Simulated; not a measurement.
# ReSbC: from a guess to a relaxed structure, part 3 of 3

Where does this trial cell of ReSbC go when cell and atoms are let free?

DFT PBE, scalar-relativistic, plane waves, PAW. The steps go on from the part before.

## Step 4: Relaxing again on a mesh for the new cell

Contents of input.yaml:

```yaml
crystal:
  lattice:
    - [4.1442910488, -3.2e-09, 0.0]
    - [-2.0721455216, 3.5890613305, 0.0]
    - [0.0, 0.0, 3.0049158002]
  atoms:
    - { symbol: Re, position: [0.0, 0.0, 0.0] }
    - { symbol: Sb, position: [0.6666666667, 0.3333333333, 0.5] }
    - { symbol: C, position: [0.3333333333, 0.6666666667, 0.5] }
basis:
  ecutwfc: 420
kpoints:
  mp_grid: { grid: [15, 15, 16] }
hamiltonian:
  xc: pbe
scf:
  occupations: { method: gaussian, width: 0.1 }
output:
  forces: true
  stress: true
  eigenvalues: true
relax:
  adjacent_minimum: "off"
  f_tol: 0.01
  max_steps: 80
  cell: { stress_tol: 0.05 }
```

Command:

```bash
dft run input.yaml --threads 1 --pin off --max-ram 2048MiB --backend cpu --events-out ev --progress --plain --runs-dir out
```

What it wrote, shortened:

```text
Warning: RAYON_NUM_THREADS=1 ignored (pool sized by the plan → 1); use --threads N
[...]
Pseudopotentials: kind: paw
Pseudopotential: Re, paw, valence charge 15, recommended cutoff 420 eV (normal), Re.paw
Pseudopotential: Sb, paw, valence charge 15, recommended cutoff 420 eV (normal), Sb.paw
Pseudopotential: C, paw, valence charge 4, recommended cutoff 420 eV (normal), C.paw
Functional definition: PBE
[...]
Crystal: 3 atoms, lattice volume = 44.695 Å³
[...]
  F+E_penalty+E_count = -17596.86935255 eV   max|allowed force component| = 5.613e-16 eV/Å   (the final SCF, on the basis selected at the relaxed cell)
  cell:  # Å, volume = 44.7187 Å³
    - [4.144695843375429, -3.2168950422353383e-9, 0.0]
    - [-2.072347918901801, 3.589411892931337, 0.0]
    - [0.0, 0.0, 3.0058893344653512]
  atoms:
    - { symbol: Re, position: [1.8588751828305305e-34, 1.6659571367548905e-43, 0.0] }
    - { symbol: Sb, position: [0.6666666666666666, 0.3333333333333333, 0.5] }
    - { symbol: C, position: [0.3333333333333333, 0.6666666666666667, 0.5] }
```

Run time: 2.1 min. Hardware: 1 thread of Intel Xeon Platinum 8488C (Sapphire Rapids), shared host; peak memory 0.59 GiB.

The steps of the relaxation:

```
step  E - E(step 1) (eV/cell)  largest force component (eV/Å)  pressure (GPa)  volume (Å³)
   1                   0.0000                          0.0000            0.09        44.70
   2                   0.0001                          0.0000           -0.17        44.76
   3                   0.0000                          0.0000            0.00        44.72
   4                   0.0000                          0.0000            0.00        44.72
```

Step 1 is the start. Step 4 repeats the geometry before it on a plane-wave basis chosen anew for that cell, so its energy need not be comparable with the rows above. Step 2 was tried and not accepted.

|  | before | after | change |
| --- | --- | --- | --- |
| a (Å) | 4.144 | 4.145 | 0.0 % |
| b (Å) | 4.144 | 4.145 | 0.0 % |
| c (Å) | 3.005 | 3.006 | 0.0 % |
| volume (Å³/atom) | 14.90 | 14.91 | +0.1 % |
| shortest distance (Å) | 2.393 | 2.393 | 0.0 % |
| space group (0.01 Å) | P-6m2 | P-6m2 | same |

The run keeps the 12 symmetry operations of the start, so it could not have lowered the symmetry.

## Step 5: Summary of results

This closing draws on all 3 parts. Changes of volume or cell count from the first structure of part 1.

```
                              quantity                                                                       value
symmetry at the end (tolerance 0.05 Å)                                                 space group P-6m2 (No. 187)
                     conventional cell  a = 4.145 Å, b = 4.145 Å, c = 3.006 Å, α = 90.00°, β = 90.00°, γ = 120.00°
                                volume                                                               14.91 Å³/atom
              energy over the elements                                                               +2.21 eV/atom
                       gap on the mesh                                                                none (metal)
```

What this shows: The space group P-6m2 (No. 187) is kept, and the volume per atom shrinks by 8.7 % from the first guess. With a positive formation energy it can't be a ground state. No finished test with a distortion of lower symmetry is shown, so the end may be a saddle point. Spin-orbit coupling is left out for Re, Sb.
